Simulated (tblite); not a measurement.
**C4H4OSi (SMILES C#CC([SiH3])=C=O), step by step**

We compute the response to a field (IPEA1-xTB), then the response to a field, then the response to a field of C4H4OSi. The setting varied is the displacement. Input form: a Python script.

Program for the calculation: tblite 0.8.0.

7 further runs of the same task are left out: 7 set aside as unsound or not needed.

### 1 Starting point

C4H4OSi has 10 atoms, charge 0, and is taken as a singlet. As SMILES, `C#CC([SiH3])=C=O`. The coordinates come from a GFN2-xTB relaxation.

Bond lengths: C1–C2 1.200 Å, C2–C3 1.406 Å, C3–Si4 1.905 Å, C3–C5 1.295 Å, C5–O6 1.164 Å, C1–H7 1.048 Å, Si4–H8 1.464 Å, Si4–H9 1.464 Å, Si4–H10 1.460 Å. Some angles: C1–C2–C3 177.9°, C2–C3–Si4 119.2°, C2–C3–C5 124.8°, Si4–C3–C5 116.1°, C3–C5–O6 173.7°, C2–C1–H7 178.8°, C3–Si4–H8 109.3°, C3–Si4–H9 109.3°, C3–Si4–H10 104.9°, H8–Si4–H9 110.0°.

### 2 The polarisability at IPEA1-xTB (run 1)

run.py reads:

```python
# IPEA1-xTB finite-field polarizability
import json
import numpy as np
from tblite.interface import Calculator
from tblite.library import ffi

symbols = ["C", "C", "C", "Si", "C", "O", "H", "H", "H", "H"]
numbers = np.array([6, 6, 6, 14, 6, 8, 1, 1, 1, 1])
positions = np.array([  # bohr
    [3.846538, 1.335923, -2.530135],
    [1.976729, 1.183139, -1.256687],
    [-0.209098, 0.905160, 0.229526],
    [-1.512726, -2.394982, 0.831461],
    [-1.453029, 2.753633, 1.242211],
    [-2.720695, 4.247972, 2.242444],
    [5.478108, 1.511327, -3.637798],
    [-4.085078, -2.560201, -0.174176],
    [-1.528278, -2.889845, 3.553384],
    [0.207511, -4.092145, -0.500229],
])

def dipole(field):
    calc = Calculator("IPEA1-xTB", numbers, positions, charge=0, uhf=0)
    calc.set("verbosity", 0)
    calc.set("accuracy", 0.01)
    calc.add("electric-field", ffi.new("double[3]", list(field)))
    return calc.singlepoint()

F = 0.0001  # field step, atomic units
res = dipole([0.0, 0.0, 0.0])
alpha = np.array([(dipole(F * v).get('dipole') - dipole(-F * v).get('dipole')) / (2 * F) for v in np.eye(3)])
print(f"E = {res.get('energy'):.8f} Eh")
print("polarizability tensor (bohr^3)")
for row in alpha:
    print("".join(f"{v:12.4f}" for v in row))
w = np.linalg.eigvalsh((alpha + alpha.T) / 2)
print("principal values", np.round(w, 3), " isotropic %.3f" % w.mean())
out = {k: np.asarray(res.get(k)).tolist() for k in ("energy", "gradient", "charges", "dipole", "orbital-energies", "orbital-occupations")}
out.update(symbols=symbols, positions=(positions * 0.529177210903).tolist(), alpha=alpha.tolist())
json.dump(out, open("results.json", "w"))
```

On the command line:

```bash
python run.py
```

Standard output:

```text
E = -18.35264004 Eh
polarizability tensor (bohr^3)
     64.8089     -6.7121    -24.3099
     -6.7121     63.7714      7.5271
    -24.3099      7.5271     47.7012
principal values [30.322 59.634 86.326]  isotropic 58.761
```

Run time: 0.22 s. Hardware: 1 thread of Arm Neoverse V1, shared host.

### 3 The polarisability at IPEA1-xTB (run 2)

job.py reads:

```python
# IPEA1-xTB finite-field polarizability
import json
import numpy as np
from tblite.interface import Calculator
from tblite.library import ffi

symbols = ["C", "C", "C", "Si", "C", "O", "H", "H", "H", "H"]
numbers = np.array([6, 6, 6, 14, 6, 8, 1, 1, 1, 1])
positions = np.array([  # bohr
    [3.846538, 1.335923, -2.530135],
    [1.976729, 1.183139, -1.256687],
    [-0.209098, 0.905160, 0.229526],
    [-1.512726, -2.394982, 0.831461],
    [-1.453029, 2.753633, 1.242211],
    [-2.720695, 4.247972, 2.242444],
    [5.478108, 1.511327, -3.637798],
    [-4.085078, -2.560201, -0.174176],
    [-1.528278, -2.889845, 3.553384],
    [0.207511, -4.092145, -0.500229],
])

def dipole(field):
    xtb = Calculator("IPEA1-xTB", numbers, positions, charge=0, uhf=0)
    xtb.set("verbosity", 0)
    xtb.set("accuracy", 0.01)
    xtb.add("electric-field", ffi.new("double[3]", list(field)))
    return xtb.singlepoint()

F = 0.0005  # field step, atomic units
res = dipole([0.0, 0.0, 0.0])
alpha = np.array([(dipole(F * v).get('dipole') - dipole(-F * v).get('dipole')) / (2 * F) for v in np.eye(3)])
print(f"E = {res.get('energy'):.8f} Eh")
print("polarizability tensor (bohr^3)")
for row in alpha:
    print("".join(f"{v:12.4f}" for v in row))
w = np.linalg.eigvalsh((alpha + alpha.T) / 2)
print("principal values", np.round(w, 3), " isotropic %.3f" % w.mean())
out = {k: np.asarray(res.get(k)).tolist() for k in ("energy", "gradient", "charges", "dipole", "orbital-energies", "orbital-occupations")}
out.update(symbols=symbols, positions=(positions * 0.529177210903).tolist(), alpha=alpha.tolist())
json.dump(out, open("results.json", "w"))
```

On the command line:

```bash
python job.py
```

Standard output:

```text
E = -18.35264004 Eh
polarizability tensor (bohr^3)
     64.8094     -6.7120    -24.3101
     -6.7120     63.7721      7.5271
    -24.3100      7.5271     47.7014
principal values [30.322 59.634 86.326]  isotropic 58.761
```

Run time: 0.2 s. Hardware: 1 thread of Arm Neoverse V1, shared host.

### 4 The response to a field at IPEA1-xTB (run 3)

script.py reads:

```python
import json
import numpy as np
from tblite.interface import Calculator
from tblite.library import ffi

symbols = ["C", "C", "C", "Si", "C", "O", "H", "H", "H", "H"]
numbers = np.array([6, 6, 6, 14, 6, 8, 1, 1, 1, 1])
positions = np.array([  # bohr
    [3.846538, 1.335923, -2.530135],
    [1.976729, 1.183139, -1.256687],
    [-0.209098, 0.905160, 0.229526],
    [-1.512726, -2.394982, 0.831461],
    [-1.453029, 2.753633, 1.242211],
    [-2.720695, 4.247972, 2.242444],
    [5.478108, 1.511327, -3.637798],
    [-4.085078, -2.560201, -0.174176],
    [-1.528278, -2.889845, 3.553384],
    [0.207511, -4.092145, -0.500229],
])

def dipole(field):
    xtb = Calculator("IPEA1-xTB", numbers, positions, charge=0, uhf=0)
    xtb.set("verbosity", 0)
    xtb.set("accuracy", 0.01)
    xtb.add("electric-field", ffi.new("double[3]", list(field)))
    return xtb.singlepoint()

F = 0.002  # field step, atomic units
wfn = dipole([0.0, 0.0, 0.0])
alpha = np.array([(dipole(F * v).get('dipole') - dipole(-F * v).get('dipole')) / (2 * F) for v in np.eye(3)])
print(f"E = {wfn.get('energy'):.8f} Eh")
print("polarizability tensor (bohr^3)")
for row in alpha:
    print("".join(f"{v:12.4f}" for v in row))
w = np.linalg.eigvalsh((alpha + alpha.T) / 2)
print("principal values", np.round(w, 3), " isotropic %.3f" % w.mean())
out = {k: np.asarray(wfn.get(k)).tolist() for k in ("energy", "gradient", "charges", "dipole", "orbital-energies", "orbital-occupations")}
out.update(symbols=symbols, positions=(positions * 0.529177210903).tolist(), alpha=alpha.tolist())
json.dump(out, open("results.json", "w"))
```

On the command line:

```bash
python script.py
```

Standard output:

```text
E = -18.35264004 Eh
polarizability tensor (bohr^3)
     64.8179     -6.7103    -24.3137
     -6.7106     63.7827      7.5267
    -24.3119      7.5269     47.7054
principal values [30.325 59.646 86.335]  isotropic 58.769
```

Wall time 0.2 s (1 thread of Arm Neoverse V1, shared host).

### 5 What came out

| quantity | value |
| --- | --- |
| run 1, IPEA1-xTB: total energy | -18.35264 Eh |
| run 1, IPEA1-xTB: dipole moment | 1.00 D |
| run 1, IPEA1-xTB: HOMO energy | -11.00 eV |
| run 1, IPEA1-xTB: LUMO energy | -7.42 eV |
| run 1, IPEA1-xTB: HOMO–LUMO gap | 3.58 eV |
| run 1, IPEA1-xTB: largest force on an atom | 2.661 eV/Å |
| run 1, IPEA1-xTB: mean static polarisability | 58.8 bohr³ |

Mulliken charges (run 1, IPEA1-xTB) run from -0.18 on O6 to +0.20 on C5. The largest force (run 3, IPEA1-xTB) is 2.66 eV/Å: the shape isn't a stationary point for this species at this level. The largest force (run 2, IPEA1-xTB) is 2.66 eV/Å: the shape isn't a stationary point for this species at this level. The largest force (run 1, IPEA1-xTB) is 2.66 eV/Å: the shape isn't a stationary point for this species at this level. Mulliken charges (run 2, IPEA1-xTB) run from -0.18 on O6 to +0.20 on C5. Mulliken charges (run 3, IPEA1-xTB) run from -0.18 on O6 to +0.20 on C5.
